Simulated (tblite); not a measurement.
# CH3IZn (SMILES [ZnH][CH2]I) at GFN1-xTB

What is the energy difference between two shapes of CH3IZn at GFN1-xTB? 

Program for the calculation: tblite 0.8.0.

22 further runs of the same task are left out: 22 set aside as unsound or not needed.

**1. The molecule**

CH3IZn: 6 atoms, total charge 0, spin state singlet. SMILES: `[ZnH][CH2]I`. Geometry: optimised at GFN1-xTB.

Bond lengths: Zn1–C2 2.039 Å, C2–I3 2.197 Å, Zn1–H4 1.531 Å, C2–H5 1.085 Å, C2–H6 1.085 Å. Angles: Zn1–C2–I3 89.4°, Zn1–C2–H5 121.4°, Zn1–C2–H6 121.5°, I3–C2–H5 106.5°, I3–C2–H6 106.5°, C2–Zn1–H4 163.8°, H5–C2–H6 107.4°.

**2. The harmonic vibrations at GFN1-xTB**

File start.xyz:

```xyz
6

Zn    -1.022457    -0.440534    -0.750080
C      0.661625    -0.269577     0.386267
I      0.308334     1.892998     0.546183
H     -2.300341    -0.143935    -1.538697
H      1.650293    -0.388521    -0.045403
H      0.702547    -0.650443     1.401729
```

File calc.py:

```python
import json
import numpy as np
from tblite.interface import Calculator
from tblite.interface import symbols_to_numbers
from ase.data import atomic_masses

symbols = list(map(str, np.loadtxt("start.xyz", skiprows=2, usecols=0, dtype=str, ndmin=1)))
numbers = np.array(symbols_to_numbers(symbols))
positions = np.loadtxt("start.xyz", skiprows=2, usecols=(1, 2, 3), ndmin=2) / 0.5291772

calculator = Calculator("GFN1-xTB", numbers, positions, charge=0, uhf=0)
calculator.set("verbosity", 0)
calculator.set("accuracy", 0.01)
sp = calculator.singlepoint()
h = 0.005  # bohr
n = positions.size
H, D = np.zeros((n, n)), np.zeros((n, 3))
for a in range(n):
    g, d = [], []
    for sign in (1, -1):
        x = positions.ravel().copy()
        x[a] += sign * h
        calculator.update(x.reshape(-1, 3))
        y = calculator.singlepoint()
        g.append(y.get('gradient').ravel())
        d.append(y.get('dipole'))
    H[a], D[a] = (g[0] - g[1]) / (2 * h), (d[0] - d[1]) / (2 * h)
mass = np.repeat(atomic_masses[numbers], 3)
H = (H + H.T) / 2 / np.sqrt(np.outer(mass, mass))
# project out translations and rotations
com = positions - atomic_masses[numbers] @ positions / atomic_masses[numbers].sum()
T = [np.tile(v, len(numbers)) for v in np.eye(3)] + [np.cross(com, v).ravel() for v in np.eye(3)]
U, sv, _ = np.linalg.svd((np.array(T) * np.sqrt(mass)).T)
Q = U[:, (sv > 1e-3 * sv.max()).sum():]
w, V = np.linalg.eigh(Q.T @ H @ Q)
freq = np.sign(w) * np.sqrt(np.abs(w)) * 5140.487
inten = (((Q @ V).T / np.sqrt(mass)) @ D) ** 2
inten = inten.sum(axis=1) * 974.88
print(f"E = {sp.get('energy'):.8f} Eh, max gradient {np.abs(sp.get('gradient')).max():.2e} Eh/bohr")
print("mode   frequency/cm^-1   IR/(km/mol)")
for i, (v, s) in enumerate(zip(freq, inten), 1):
    print(f"{i:4d} {v:14.2f} {s:14.3f}")
zpe = freq[freq > 0].sum() / 2 / 219474.63
print(f"imaginary modes: {(freq < -10).sum()}, zero-point energy {zpe:.6f} Eh = {zpe * 627.5095:.4f} kcal/mol")
out = {k: np.asarray(sp.get(k)).tolist() for k in ("energy", "gradient", "charges", "dipole", "orbital-energies", "orbital-occupations")}
out.update(symbols=symbols, positions=(positions * 0.529177210903).tolist(), frequencies=freq.tolist(), intensities=inten.tolist(), zpe=zpe)
json.dump(out, open("results.json", "w"))
```

Launch:

```bash
$ python calc.py
```

Output:

```text
E = -8.44328277 Eh, max gradient 1.94e-05 Eh/bohr
mode   frequency/cm^-1   IR/(km/mol)
   1         101.41          9.018
   2         243.10        104.035
   3         342.86        127.172
   4         426.64         39.145
   5         503.82        145.543
   6         556.60          6.842
   7         970.16          0.159
   8         995.82          0.256
   9        1411.21          1.265
  10        1699.82        622.121
  11        3061.18         26.154
  12        3084.31         14.943
imaginary modes: 0, zero-point energy 0.030520 Eh = 19.1519 kcal/mol
```

Wall time 0.33 s (1 thread of Intel Xeon at 2.70GHz, shared host).

**3. The distorted shape: energy and forces at GFN1-xTB**

File molecule.xyz:

```xyz
6

Zn    -0.635659    -0.568140    -0.514547
C      1.015721    -0.390070     0.600453
I      0.668841     1.776650     0.764153
H     -2.247180    -0.119840    -1.501940
H      2.004281    -0.475870     0.166213
H      1.053551    -0.740040     1.625033
```

File calc.py:

```python
"""GFN1-xTB energy and gradient"""
import json
import numpy as np
from tblite.interface import Calculator
from tblite.interface import symbols_to_numbers

symbols = list(map(str, np.loadtxt("molecule.xyz", skiprows=2, usecols=0, dtype=str, ndmin=1)))
numbers = np.array(symbols_to_numbers(symbols))
positions = np.loadtxt("molecule.xyz", skiprows=2, usecols=(1, 2, 3), ndmin=2) / 0.5291772

xtb = Calculator("GFN1-xTB", numbers, positions, charge=0, uhf=0)
xtb.set("accuracy", 0.1)
xtb.add("spin-polarization", 1.0)
wfn = xtb.singlepoint()

print(f"total energy: {wfn.get('energy') * 627.5095:.8f} kcal/mol")
eps = np.atleast_2d(wfn.get("orbital-energies")) * 27.211386
occ = np.atleast_2d(wfn.get("orbital-occupations"))
filled = occ.sum(axis=0) if eps.shape[0] == 1 else occ[0]
homo = np.nonzero(filled > 0.5)[0].max()
print("  MO   occupation   energy/eV")
for i in range(max(0, homo - 4), min(eps.shape[1], homo + 5)):
    print(f"{i + 1:4d} {filled[i]:10.4f} {eps[0, i]:12.4f}")
mu = wfn.get("dipole") * 2.541746
print(f"Dipole moment: {np.linalg.norm(mu):.4f} D, components " + " ".join(f"{c:.4f}" for c in mu))
q = wfn.get("charges")
g = wfn.get("gradient")
print("atom     charge      dE/dx        dE/dy        dE/dz   (Eh/bohr)")
for i, s in enumerate(symbols):
    print(f"{s:<2}{i + 1:<3} {q[i]:9.4f} {g[i, 0]:12.7f} {g[i, 1]:12.7f} {g[i, 2]:12.7f}")
print(f"gradient norm {np.linalg.norm(g):.6f} Eh/bohr")
out = {k: np.asarray(wfn.get(k)).tolist() for k in ("energy", "gradient", "charges", "dipole", "orbital-energies", "orbital-occupations")}
out.update(symbols=symbols, positions=(positions * 0.529177210903).tolist())
json.dump(out, open("results.json", "w"))
```

Launch:

```bash
$ python calc.py
```

Output:

```text
------------------------------------------------------------
  cycle        total energy    energy error   density error
------------------------------------------------------------
      1     -8.414216618065  -8.4574922E+00   3.6689657E-01
      2     -8.425046830124  -1.0830212E-02   2.0844659E-01
      3     -8.424945715652   1.0111447E-04   2.9117705E-02
      4     -8.425442179852  -4.9646420E-04   1.0017009E-02
      5     -8.425573166752  -1.3098690E-04   1.5455467E-03
      6     -8.425577992610  -4.8258579E-06   2.5760888E-04
      7     -8.425578060652  -6.8042135E-08   1.4773175E-04
      8     -8.425578092830  -3.2177867E-08   5.5144106E-06
      9     -8.425578092794   3.5543124E-11   4.9807365E-06
     10     -8.425578092832  -3.8310688E-11   7.8404883E-08
------------------------------------------------------------

 total:                                   0.006 sec
total energy: -5287.13029624 kcal/mol
  MO   occupation   energy/eV
   4     1.0000     -13.5145
   5     1.0000     -12.6023
   6     1.0000     -11.4925
   7     1.0000     -11.3589
   8     1.0000     -10.8392
   9     0.0000      -7.0795
  10     0.0000      -6.1410
  11     0.0000      -4.3686
  12     0.0000      -3.0371
Dipole moment: 3.0250 D, components 2.4849 -0.8655 1.4922
atom     charge      dE/dx        dE/dy        dE/dz   (Eh/bohr)
Zn1      0.2353    0.0304908   -0.0048577    0.0193307
C 2     -0.1379   -0.0042517   -0.0088047   -0.0044596
I 3      0.0040   -0.0002215   -0.0015737   -0.0004768
H 4     -0.1664   -0.0274904    0.0079759   -0.0168068
H 5      0.0326    0.0008061    0.0037250    0.0009697
H 6      0.0325    0.0006668    0.0035352    0.0014430
gradient norm 0.050769 Eh/bohr
```

It took 0.2 s on 1 thread of Intel Xeon at 2.70GHz, shared host.

**4. Results**

Level: GFN1-xTB.

```
                                 quantity        value
                first shape: total energy  -8.44328 Eh
               first shape: dipole moment       1.51 D
                 first shape: HOMO energy    -10.51 eV
                 first shape: LUMO energy     -6.61 eV
               first shape: HOMO–LUMO gap      3.89 eV
    first shape: largest force on an atom   0.001 eV/Å
  first shape: lowest harmonic wavenumber     101 cm⁻¹
 first shape: highest harmonic wavenumber    3084 cm⁻¹
           first shape: zero-point energy  80.1 kJ/mol
            distorted shape: total energy  -8.42558 Eh
           distorted shape: dipole moment       3.02 D
             distorted shape: HOMO energy    -10.84 eV
             distorted shape: LUMO energy     -7.08 eV
           distorted shape: HOMO–LUMO gap      3.76 eV
distorted shape: largest force on an atom   1.873 eV/Å
   energy change with the atoms displaced     0.482 eV
```

With the atoms displaced the energy rises by 0.48 eV (11.1 kcal/mol). All 12 modes (first shape) are real, so the shape is a minimum at this level.
